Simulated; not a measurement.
# AlV3 (Fm-3m): from the first guess to the electronic structure, part 2 of 3

Task: find the zero-pressure cell of AlV3 (Fm-3m) and describe its electrons.

DFT PBE, scalar-relativistic, plane waves, PAW.

## Step 3: Stepping to 14.141 Å³/atom

input.yaml

```yaml
crystal:
  lattice:
    - [0.0, 3.0467689461, 3.0467689461]
    - [3.0467689461, 0.0, 3.0467689461]
    - [3.0467689461, 3.0467689461, 0.0]
  atoms:
    - { symbol: V, position: [0.75, 0.75, 0.75], spin: -1.54 }
    - { symbol: V, position: [0.25, 0.25, 0.25], spin: 1.54 }
    - { symbol: V, position: [0.0, 0.0, 0.0], spin: 0.05 }
    - { symbol: Al, position: [0.5, 0.5, 0.5] }
basis:
  ecutwfc: 420
  ecutrho_ratio: 4
kpoints:
  mp_grid: { grid: [12, 12, 12] }
hamiltonian:
  xc: pbe
scf:
  occupations: { method: gaussian, width: 0.05 }
output:
  forces: true
  stress: true
  eigenvalues: true
  populations: true
magnetization:
  spin_polarized: true
```

Started as:

```bash
$ dft run input.yaml --threads 4 --pin off --max-ram 10240MiB --backend cpu --events-out ev --progress --plain --runs-dir out
```

Log:

```text
Warning: RAYON_NUM_THREADS=4 ignored (pool sized by the plan → 4); use --threads N
Engine: dft, aarch64-unknown-linux-gnu
Pseudopotentials: kind: paw
Pseudopotential: V, paw, valence charge 13, recommended cutoff 420 eV (normal), V.paw
Pseudopotential: Al, paw, valence charge 3, recommended cutoff 420 eV (normal), Al.paw
Functional definition: PBE
  parameter kappa = 0.804
  parameter beta = 0.06672455060314922
  exchange = pbe_x(kappa = kappa, mu = beta*pi^2/3)
  correlation = pbe_c(beta = beta)
Crystal: 4 atoms, lattice volume = 56.565 Å³
Basis set: ecut = 420 eV, 1067 PW (Γ), exchange–correlation on 60×60×60 points (8 copies of the dense FFT grid, shifted against one another)
Bands: 28, of which v1, the nominal top of the filled ones, is band 21 counted from 1 (20 counted from 0)
Symmetry: 24 space group operations
Space group: F-43m (ITA 216), of the structure as read, at distance tolerance 3.8e-5 Å
Magnetic group: BNS 216.74 (UNI 1576), of the structure as read, at distance tolerance 3.8e-5 Å
k-points: 72 of 1728 (time reversal used)
Non-local potential: V, projectors of the file, l = 0: 3, l = 1: 2, l = 2: 3, l = 3: 1
Non-local potential: Al, projectors of the file, l = 0: 2, l = 1: 2, l = 2: 1
PAW form: soft (Blöchl's): semilocal exchange-correlation on the pseudo side does not see the compensation charge
PAW one-centre angular grid: V, 590 points (default); XC on 64 Gauss nodes
PAW one-centre angular grid: Al, 110 points (default); XC on 64 Gauss nodes
Initial density: superposition of atomic densities (chi_scale 0.1, normalization cell)
Starting moments: Σ|m| = 3.13 μB on 3 of 4 sites
Initial wavefunctions: pseudopotential atomic-orbital guess
Functional: x = pbe(κ = 0.804, μ = 0.2195149727645171), c = pbe(β = 0.06672455060314922)
SCF iter   1: F=—  HF=-9276.350006 eV  |F-HF|=—  |Δ(HF+E_count)|=         —  Δρ=5.13e-2 (↑5.13e-2 ↓5.03e-2)  dr2=2.81e0  dr2_m=6.11e-1  M=0.000 μB ∫|m|=2.065 μB  β_m=0.30  ethr=3.10e-3  ⟨swp⟩=4.8  Hψ=14113  notcnv=0
Mixer restart at iter 1: flushing history
preconditioner: auto → none  [insulator: Δε(μ)=0.150 eV  Ē_g=4.485 eV  σ=0.050 eV  W_gap=0.97  n_scr=14 (ndim 8)  ℏωp=20.9 eV  f_vac=0.000  D(μ)=0.11/eV (n_scr^D=0)  ε∞_Penn≈22.8]
SCF iter   2: F=—  HF=-9274.193289 eV  |F-HF|=—  |Δ(HF+E_count)|=    2.16e0  Δρ=1.94e-2 (↑1.94e-2 ↓1.91e-2)  dr2=2.91e-1  dr2_m=1.08e-1  M=0.000 μB ∫|m|=2.414 μB  β_m=0.33  ethr=3.10e-3  ⟨swp⟩=2.9  Hψ=8788  notcnv=0  defer=307
SCF iter   3: F=—  HF=-9274.762520 eV  |F-HF|=—  |Δ(HF+E_count)|=   5.69e-1  Δρ=1.04e-2 (↑1.02e-2 ↓1.04e-2)  dr2=8.34e-2  dr2_m=2.32e-2  M=0.000 μB ∫|m|=2.596 μB  β_m=0.44  ethr=6.92e-4  ⟨swp⟩=2.0  Hψ=6031  notcnv=0  defer=307
SCF iter   4: F=—  HF=-9275.154762 eV  |F-HF|=—  |Δ(HF+E_count)|=   3.92e-1  Δρ=7.72e-3 (↑7.72e-3 ↓7.34e-3)  dr2=1.07e-1  dr2_m=1.03e-2  M=0.000 μB ∫|m|=2.874 μB  β_m=0.36  ethr=1.99e-4  ⟨swp⟩=2.3  Hψ=6184  notcnv=0  defer=309
SCF iter   5: F=—  HF=-9275.181786 eV  |F-HF|=—  |Δ(HF+E_count)|=   2.70e-2  Δρ=4.55e-3 (↑4.43e-3 ↓4.55e-3)  dr2=4.37e-3  dr2_m=8.05e-3  M=0.000 μB ∫|m|=2.905 μB  β_m=0.68  ethr=1.99e-4  ⟨swp⟩=2.1  Hψ=6435  notcnv=0  defer=324
SCF iter   6: F=—  HF=-9275.246075 eV  |F-HF|=—  |Δ(HF+E_count)|=   6.43e-2  Δρ=3.67e-3 (↑3.62e-3 ↓3.67e-3)  dr2=1.63e-3  dr2_m=6.63e-3  M=-0.000 μB ∫|m|=3.182 μB  β_m=0.68  ethr=1.04e-5  ⟨swp⟩=2.0  Hψ=6876  notcnv=0  defer=324
SCF iter   7: F=—  HF=-9275.247940 eV  |F-HF|=—  |Δ(HF+E_count)|=   1.87e-3  Δρ=6.38e-4 (↑6.38e-4 ↓6.24e-4)  dr2=1.04e-3  dr2_m=1.18e-5  M=0.000 μB ∫|m|=3.372 μB  β_m=0.78  ethr=3.88e-6  ⟨swp⟩=2.5  Hψ=7822  notcnv=0  defer=324
SCF iter   8: F=—  HF=-9275.247694 eV  |F-HF|=—  |Δ(HF+E_count)|=   2.46e-4  Δρ=1.20e-3 (↑1.20e-3 ↓1.09e-3)  dr2=3.86e-3  dr2_m=7.33e-5  M=-0.000 μB ∫|m|=3.404 μB  β_m=0.50  ethr=2.48e-6  ⟨swp⟩=2.0  Hψ=7527  notcnv=0  defer=324  recentre
SCF iter   9: F=—  HF=-9275.247801 eV  |F-HF|=—  |Δ(HF+E_count)|=   1.08e-4  Δρ=6.71e-5 (↑5.92e-5 ↓6.71e-5)  dr2=5.78e-7  dr2_m=1.70e-6  M=-0.000 μB ∫|m|=3.395 μB  β_m=0.75  ethr=2.48e-6  ⟨swp⟩=2.0  Hψ=5780  notcnv=0  defer=324
SCF iter  10: F=—  HF=-9275.247812 eV  |F-HF|=—  |Δ(HF+E_count)|=   1.11e-5  Δρ=1.62e-5 (↑1.05e-5 ↓1.62e-5)  dr2=1.56e-7  dr2_m=4.28e-8  M=-0.000 μB ∫|m|=3.399 μB  β_m=0.87  ethr=1.38e-9  ⟨swp⟩=2.0  Hψ=6646  notcnv=0  defer=324
SCF iter  11: F=—  HF=-9275.247813 eV  |F-HF|=—  |Δ(HF+E_count)|=   2.85e-7  Δρ=5.99e-6 (↑1.79e-6 ↓5.99e-6)  dr2=2.95e-8  dr2_m=5.49e-9  M=-0.000 μB ∫|m|=3.399 μB  β_m=0.94  ethr=3.72e-10  ⟨swp⟩=2.0  Hψ=5330  notcnv=0  defer=324
SCF iter  12: F=-9275.247813 eV  HF=-9275.247813 eV  |F-HF|=1.01e-8  |Δ(HF+E_count)|=   7.72e-9  Δρ=2.93e-6 (↑2.93e-6 ↓7.07e-7)  dr2=1.10e-8  dr2_m=7.45e-10  M=-0.000 μB ∫|m|=3.399 μB  ethr=7.01e-11  ⟨swp⟩=5.8  Hψ=13128  notcnv=0
SCF 1 converged in 12 iterations: F = -9275.247813 eV  dr2 = 1.10e-8
SCF converged after 12 iterations
Magnetization: -0.0000 μB (21.0000 up, 21.0000 down)
Absolute magnetization: 3.4380 μB (∫|ρ↑−ρ↓|, with the PAW one-centre terms)
Spin contamination: 1.1413 ħ² per cell (⟨S²⟩ above its minimum at these occupations)
Per-site moments (μB) at R_I (Å): [(-1.32161273607387, 1.0884139640484578), (1.3216187596219955, 1.088413964048458), (-1.0232268180518695e-5, 1.088413964048458), (7.81627465762052e-7, 1.0884139640484578)]
Free energy (F): -9275.247813 eV
Harris-Foulkes:  -9275.247813 eV  (|F-HF|=1.01e-8)
Internal energy: -9275.247653 eV  (E = F + TS)
E sigma→0 (E₀):  -9275.247733 eV
Entropy (-TS):   -0.000160 eV (-0.040 meV/atom)
Fermi energy:    14.054949 eV
--- Per-component energies (eV) ---
  E_band       = -508.739127
  E_kinetic    = 1031.146205
  E_local      = -3356.737247  (includes V_loc(G=0)·N_el)
  E_nonlocal   = -125.015339
  E_hartree    = 1532.632596
  E_xc         = -431.235384
  E_vxc        = -525.164599  (∫ρ·V_xc dr)
  E_paw        = -3806.766193  (= ΣΔE_a)
  E_vpaw       = -598.235743  (= ΣTr[D̂ρ^β])
  E_aug_tail   = 0.000815  (compensation charges beyond the density's cutoff)
  E_ewald      = -4119.273106
  E_smearing   = -0.000160  (= −TS)
  E_closure    = -0.000000  (closes the sum)
  Σ components = -9275.247813   (vs F -9275.247813, Δ=0.00e0)
--- Forces (eV/Å), atoms counted from 1 ---
  atom   1  V     -0.00000000     0.00000000     0.00000000
  atom   2  V      0.00000000    -0.00000000     0.00000000
  atom   3  V     -0.00000000    -0.00000000     0.00000000
  atom   4  Al     0.00000000    -0.00000000    -0.00000000
  max |Σ_I F_I| component: 3.70e-17 eV/Å
--- Stress (GPa, compression-positive) ---
       -0.240061      -0.000000      -0.000000
        0.000000      -0.240061      -0.000000
       -0.000000      -0.000000      -0.240061
  P = ⅓ Tr σ = -0.2401 GPa (-2.401 kbar)
--- Band table (eV; the first three rows and the last of 144) ---
  k-point 0 ↑: bands = ["-50.3781", "-49.6530", "-49.0651", "-24.2528", "-24.2528", "-24.2528", "-23.5219", "-23.5219", "-23.5219", "-22.9016", "-22.9016", "-22.9016", "5.8316", "11.7148", "11.7148", "11.7905", "11.7905", "11.7905", "13.5001", "13.5001", "13.5001", "15.8204", "15.8204", "15.8204", "16.1062", "16.1062", "16.7707", "16.7707"]
  k-point 1 ↑: bands = ["-50.3778", "-49.6530", "-49.0655", "-24.2536", "-24.2536", "-24.2533", "-23.5217", "-23.5217", "-23.5207", "-22.9030", "-22.9010", "-22.9010", "5.9229", "11.6004", "11.6004", "11.7136", "11.9772", "11.9772", "13.4546", "13.4825", "13.4825", "15.6776", "15.7316", "15.7316", "16.1074", "16.1074", "16.7721", "16.7721"]
  k-point 2 ↑: bands = ["-50.3768", "-49.6530", "-49.0667", "-24.2559", "-24.2559", "-24.2543", "-23.5213", "-23.5213", "-23.5183", "-22.9062", "-22.8993", "-22.8993", "6.1912", "11.4927", "11.5306", "11.5306", "12.2507", "12.2507", "13.2850", "13.4387", "13.4387", "15.3915", "15.5052", "15.5052", "16.1051", "16.1051", "16.7559", "16.7559"]
  k-point 71 ↓: bands = ["-50.3711", "-49.6525", "-49.0734", "-24.2906", "-24.2784", "-24.2341", "-23.5731", "-23.5107", "-23.4641", "-22.9336", "-22.8793", "-22.8779", "8.6567", "10.5288", "10.6715", "11.5168", "12.5183", "13.1074", "13.2422", "13.3370", "13.6946", "14.5259", "14.6512", "15.0563", "15.7978", "15.9341", "16.0662", "16.2375"]
--- Löwdin populations: 4 sites ---
  site symbol       q [e]    m [muB]
     0      V     12.5167    -1.6043
     1      V     12.5167     1.6043
     2      V     12.7047    -0.0000
     3     Al      3.8615     0.0000
  spilling = 0.009536 (of n_electrons = 42.000000)
```

Wall time 10 s (4 threads of Arm Neoverse V1, shared host); peak memory 0.59 GiB.

Result: volume 14.141 Å³/atom, pressure -0.24 GPa, mesh gap 0.13 eV, moments in the atoms' spheres V -1.32, 1.32 μB.

## Step 4: Volume 14.118 Å³/atom

input.yaml

```yaml
crystal:
  lattice:
    - [0.0, 3.0451091448, 3.0451091448]
    - [3.0451091448, 0.0, 3.0451091448]
    - [3.0451091448, 3.0451091448, 0.0]
  atoms:
    - { symbol: V, position: [0.75, 0.75, 0.75], spin: -1.45 }
    - { symbol: V, position: [0.25, 0.25, 0.25], spin: 1.45 }
    - { symbol: V, position: [0.0, 0.0, 0.0], spin: 0.05 }
    - { symbol: Al, position: [0.5, 0.5, 0.5] }
basis:
  ecutwfc: 420
  ecutrho_ratio: 4
kpoints:
  mp_grid: { grid: [12, 12, 12] }
hamiltonian:
  xc: pbe
scf:
  occupations: { method: gaussian, width: 0.05 }
output:
  forces: true
  stress: true
  eigenvalues: true
  populations: true
magnetization:
  spin_polarized: true
```

Started as:

```bash
$ dft run input.yaml --threads 4 --pin off --max-ram 10240MiB --backend cpu --events-out ev --progress --plain --runs-dir out
```

Log:

```text
Warning: RAYON_NUM_THREADS=4 ignored (pool sized by the plan → 4); use --threads N
[... 9 set-up lines as earlier in the session ...]
Crystal: 4 atoms, lattice volume = 56.473 Å³
Basis set: ecut = 420 eV, 1067 PW (Γ), exchange–correlation on 60×60×60 points (8 copies of the dense FFT grid, shifted against one another)
Bands: 27, of which v1, the nominal top of the filled ones, is band 21 counted from 1 (20 counted from 0)
[... 2 set-up lines as earlier in the session ...]
Magnetic group: BNS 216.74 (UNI 1576), of the structure as read, at distance tolerance 3.8e-5 Å
k-points: 72 of 1728 (time reversal used)
[... 6 set-up lines as earlier in the session ...]
Starting moments: Σ|m| = 2.95 μB on 3 of 4 sites
[... 2 set-up lines as earlier in the session ...]
SCF iter   1: F=—  HF=-9276.240065 eV  |F-HF|=—  |Δ(HF+E_count)|=         —  Δρ=4.66e-2 (↑4.66e-2 ↓4.55e-2)  dr2=2.78e0  dr2_m=3.77e-1  M=0.000 μB ∫|m|=2.205 μB  β_m=0.30  ethr=3.10e-3  ⟨swp⟩=4.9  Hψ=13770  notcnv=0
Mixer restart at iter 1: flushing history
preconditioner: auto → none  [insulator: Δε(μ)=0.157 eV  Ē_g=4.305 eV  σ=0.050 eV  W_gap=0.97  n_scr=14 (ndim 8)  ℏωp=21.0 eV  f_vac=0.000  D(μ)=0.09/eV (n_scr^D=0)  ε∞_Penn≈24.7]
SCF iter   2: F=—  HF=-9274.190373 eV  |F-HF|=—  |Δ(HF+E_count)|=    2.05e0  Δρ=1.82e-2 (↑1.82e-2 ↓1.78e-2)  dr2=3.10e-1  dr2_m=7.95e-2  M=0.000 μB ∫|m|=2.407 μB  β_m=0.33  ethr=3.10e-3  ⟨swp⟩=3.0  Hψ=8721  notcnv=0  defer=188
SCF iter   3: F=—  HF=-9274.712787 eV  |F-HF|=—  |Δ(HF+E_count)|=   5.22e-1  Δρ=9.91e-3 (↑9.64e-3 ↓9.91e-3)  dr2=1.05e-1  dr2_m=1.30e-2  M=0.000 μB ∫|m|=2.650 μB  β_m=0.42  ethr=7.38e-4  ⟨swp⟩=2.5  Hψ=5945  notcnv=0  defer=188
SCF iter   4: F=—  HF=-9275.107673 eV  |F-HF|=—  |Δ(HF+E_count)|=   3.95e-1  Δρ=8.04e-3 (↑8.04e-3 ↓7.39e-3)  dr2=1.58e-1  dr2_m=2.54e-3  M=0.000 μB ∫|m|=2.740 μB  β_m=0.35  ethr=2.50e-4  ⟨swp⟩=3.1  Hψ=6247  notcnv=0  defer=190
SCF iter   5: F=—  HF=-9275.182071 eV  |F-HF|=—  |Δ(HF+E_count)|=   7.44e-2  Δρ=4.93e-3 (↑4.66e-3 ↓4.93e-3)  dr2=5.67e-3  dr2_m=9.03e-3  M=0.000 μB ∫|m|=2.906 μB  β_m=0.66  ethr=2.50e-4  ⟨swp⟩=2.3  Hψ=6800  notcnv=0  defer=196
SCF iter   6: F=—  HF=-9275.244998 eV  |F-HF|=—  |Δ(HF+E_count)|=   6.29e-2  Δρ=4.39e-3 (↑4.39e-3 ↓2.76e-3)  dr2=2.78e-3  dr2_m=6.49e-3  M=0.000 μB ∫|m|=3.129 μB  β_m=0.83  ethr=1.35e-5  ⟨swp⟩=2.6  Hψ=6791  notcnv=0  defer=196
SCF iter   7: F=—  HF=-9275.240879 eV  |F-HF|=—  |Δ(HF+E_count)|=   4.12e-3  Δρ=6.84e-3 (↑4.47e-3 ↓6.84e-3)  dr2=1.02e-1  dr2_m=1.29e-3  M=-0.001 μB ∫|m|=3.304 μB  β_m=0.20  ethr=6.62e-6  ⟨swp⟩=3.1  Hψ=8506  notcnv=0  defer=196  recentre
SCF iter   8: F=—  HF=-9275.246297 eV  |F-HF|=—  |Δ(HF+E_count)|=   5.42e-3  Δρ=1.75e-3 (↑1.75e-3 ↓1.63e-3)  dr2=8.84e-4  dr2_m=1.28e-3  M=0.000 μB ∫|m|=3.224 μB  β_m=0.46  ethr=6.62e-6  ⟨swp⟩=2.9  Hψ=8036  notcnv=0  defer=194
SCF iter   9: F=—  HF=-9275.247225 eV  |F-HF|=—  |Δ(HF+E_count)|=   9.29e-4  Δρ=1.48e-3 (↑1.48e-3 ↓1.40e-3)  dr2=1.28e-3  dr2_m=9.01e-4  M=0.000 μB ∫|m|=3.482 μB  β_m=0.47  ethr=2.11e-6  ⟨swp⟩=2.2  Hψ=7652  notcnv=0  defer=193
SCF iter  10: F=—  HF=-9275.247720 eV  |F-HF|=—  |Δ(HF+E_count)|=   4.95e-4  Δρ=6.39e-4 (↑6.39e-4 ↓6.00e-4)  dr2=3.02e-4  dr2_m=1.56e-4  M=0.000 μB ∫|m|=3.427 μB  β_m=0.73  ethr=2.11e-6  ⟨swp⟩=2.0  Hψ=5238  notcnv=0  defer=192
SCF iter  11: F=—  HF=-9275.247855 eV  |F-HF|=—  |Δ(HF+E_count)|=   1.35e-4  Δρ=1.46e-4 (↑1.46e-4 ↓1.36e-4)  dr2=1.34e-5  dr2_m=8.46e-6  M=0.000 μB ∫|m|=3.395 μB  β_m=0.87  ethr=7.19e-7  ⟨swp⟩=2.0  Hψ=5187  notcnv=0  defer=192
SCF iter  12: F=—  HF=-9275.247870 eV  |F-HF|=—  |Δ(HF+E_count)|=   1.52e-5  Δρ=1.32e-5 (↑1.32e-5 ↓1.31e-5)  dr2=1.75e-7  dr2_m=6.34e-8  M=0.000 μB ∫|m|=3.387 μB  β_m=0.82  ethr=3.19e-8  ⟨swp⟩=2.0  Hψ=5195  notcnv=0  defer=192
SCF iter  13: F=—  HF=-9275.247870 eV  |F-HF|=—  |Δ(HF+E_count)|=   6.14e-8  Δρ=8.89e-6 (↑8.26e-6 ↓8.89e-6)  dr2=1.59e-7  dr2_m=5.43e-9  M=0.000 μB ∫|m|=3.386 μB  β_m=0.55  ethr=4.17e-10  ⟨swp⟩=2.6  Hψ=6438  notcnv=0  defer=192
SCF iter  14: F=—  HF=-9275.247870 eV  |F-HF|=—  |Δ(HF+E_count)|=  7.69e-10  Δρ=8.32e-7 (↑8.32e-7 ↓7.74e-7)  dr2=8.61e-10  dr2_m=1.93e-10  M=0.000 μB ∫|m|=3.386 μB  β_m=0.78  ethr=3.78e-10  ⟨swp⟩=2.0  Hψ=5137  notcnv=0  defer=192
SCF iter  15: F=-9275.247870 eV  HF=-9275.247870 eV  |F-HF|=1.92e-8  |Δ(HF+E_count)|=   1.82e-9  Δρ=3.02e-6 (↑3.02e-6 ↓1.80e-6)  dr2=2.03e-8  dr2_m=3.10e-10  M=-0.000 μB ∫|m|=3.386 μB  ethr=2.05e-12  ⟨swp⟩=5.7  Hψ=14169  notcnv=0
SCF 1 converged in 15 iterations: F = -9275.247870 eV  dr2 = 2.03e-8
SCF converged after 15 iterations
Magnetization: -0.0000 μB (21.0000 up, 21.0000 down)
Absolute magnetization: 3.4245 μB (∫|ρ↑−ρ↓|, with the PAW one-centre terms)
Spin contamination: 1.1346 ħ² per cell (⟨S²⟩ above its minimum at these occupations)
Per-site moments (μB) at R_I (Å): [(-1.3162287650172189, 1.0878210241359063), (1.3162119050536027, 1.0878210241359065), (1.2969997521853875e-5, 1.0878210241359063), (1.5438688292238416e-7, 1.0878210241359065)]
Free energy (F): -9275.247870 eV
Harris-Foulkes:  -9275.247870 eV  (|F-HF|=1.92e-8)
Internal energy: -9275.247706 eV  (E = F + TS)
E sigma→0 (E₀):  -9275.247788 eV
Entropy (-TS):   -0.000164 eV (-0.041 meV/atom)
Fermi energy:    14.081753 eV
--- Per-component energies (eV) ---
  E_band       = -507.611189
  E_kinetic    = 1031.299012
  E_local      = -3353.492253  (includes V_loc(G=0)·N_el)
  E_nonlocal   = -125.009057
  E_hartree    = 1531.545311
  E_xc         = -431.290667
  E_vxc        = -525.239362  (∫ρ·V_xc dr)
  E_paw        = -3806.782459  (= ΣΔE_a)
  E_vpaw       = -598.260127  (= ΣTr[D̂ρ^β])
  E_aug_tail   = 0.000810  (compensation charges beyond the density's cutoff)
  E_ewald      = -4121.518403
  E_smearing   = -0.000164  (= −TS)
  E_closure    = 0.000000  (closes the sum)
  Σ components = -9275.247870   (vs F -9275.247870, Δ=0.00e0)
--- Forces (eV/Å), atoms counted from 1 ---
  atom   1  V     -0.00000000     0.00000000     0.00000000
  atom   2  V      0.00000000    -0.00000000     0.00000000
  atom   3  V     -0.00000000     0.00000000     0.00000000
  atom   4  Al     0.00000000    -0.00000000     0.00000000
  max |Σ_I F_I| component: 1.85e-17 eV/Å
--- Stress (GPa, compression-positive) ---
       -0.000977      -0.000000      -0.000000
       -0.000000      -0.000977      -0.000000
       -0.000000      -0.000000      -0.000977
  P = ⅓ Tr σ = -0.0010 GPa (-0.010 kbar)
--- Band table (eV; the first three rows and the last of 144) ---
  k-point 0 ↑: bands = ["-50.3479", "-49.6223", "-49.0396", "-24.2230", "-24.2230", "-24.2230", "-23.4920", "-23.4920", "-23.4920", "-22.8759", "-22.8759", "-22.8759", "5.8525", "11.7358", "11.7358", "11.8137", "11.8137", "11.8137", "13.5266", "13.5266", "13.5266", "15.8490", "15.8490", "15.8490", "16.1387", "16.1387", "16.8003"]
  k-point 1 ↑: bands = ["-50.3475", "-49.6223", "-49.0400", "-24.2238", "-24.2238", "-24.2235", "-23.4918", "-23.4918", "-23.4908", "-22.8773", "-22.8753", "-22.8753", "5.9438", "11.6221", "11.6221", "11.7369", "12.0000", "12.0000", "13.4811", "13.5089", "13.5089", "15.7060", "15.7600", "15.7600", "16.1398", "16.1398", "16.8018"]
  k-point 2 ↑: bands = ["-50.3465", "-49.6222", "-49.0412", "-24.2261", "-24.2261", "-24.2246", "-23.4914", "-23.4914", "-23.4883", "-22.8806", "-22.8736", "-22.8736", "6.2125", "11.5162", "11.5523", "11.5523", "12.2740", "12.2740", "13.3116", "13.4649", "13.4649", "15.4195", "15.5331", "15.5331", "16.1373", "16.1373", "16.7858"]
  k-point 71 ↓: bands = ["-50.3408", "-49.6217", "-49.0481", "-24.2613", "-24.2488", "-24.2042", "-23.5438", "-23.4807", "-23.4333", "-22.9085", "-22.8533", "-22.8518", "8.6793", "10.5530", "10.6948", "11.5432", "12.5424", "13.1328", "13.2683", "13.3635", "13.7209", "14.5506", "14.6788", "15.0841", "15.8289", "15.9660", "16.0958"]
--- Löwdin populations: 4 sites ---
  site symbol       q [e]    m [muB]
     0      V     12.5172    -1.5981
     1      V     12.5172     1.5981
     2      V     12.7051     0.0000
     3     Al      3.8604    -0.0000
  spilling = 0.009527 (of n_electrons = 42.000000)
```

Wall time 11 s (4 threads of Arm Neoverse V1, shared host); peak memory 0.57 GiB.

In short: volume 14.118 Å³/atom, pressure 0.00 GPa, gap on the mesh 0.13 eV, moments in the atoms' spheres V -1.32, 1.32 μB.

## Step 5: Pressure against volume so far

```csv
step,level,mesh,relaxed,volume (Å³/atom),pressure (GPa)
2,PBE,12×12×12,nothing,14.496,-3.67
3,PBE,12×12×12,nothing,14.141,-0.24
4,PBE,12×12×12,nothing,14.118,0.00
```

How the cell compares, before and after:

| cell as typed | before | after | change |
| --- | --- | --- | --- |
| a (Å) | 4.344 | 4.306 | -0.9 % |
| b (Å) | 4.344 | 4.306 | -0.9 % |
| c (Å) | 4.344 | 4.306 | -0.9 % |
| volume (Å³/atom) | 14.496 | 14.118 | -2.6 % |
| shortest distance (Å) | 2.660 | 2.637 | -0.9 % |
| space group | Fm-3m | Fm-3m | same |

(Continued in part 3 of 3.)
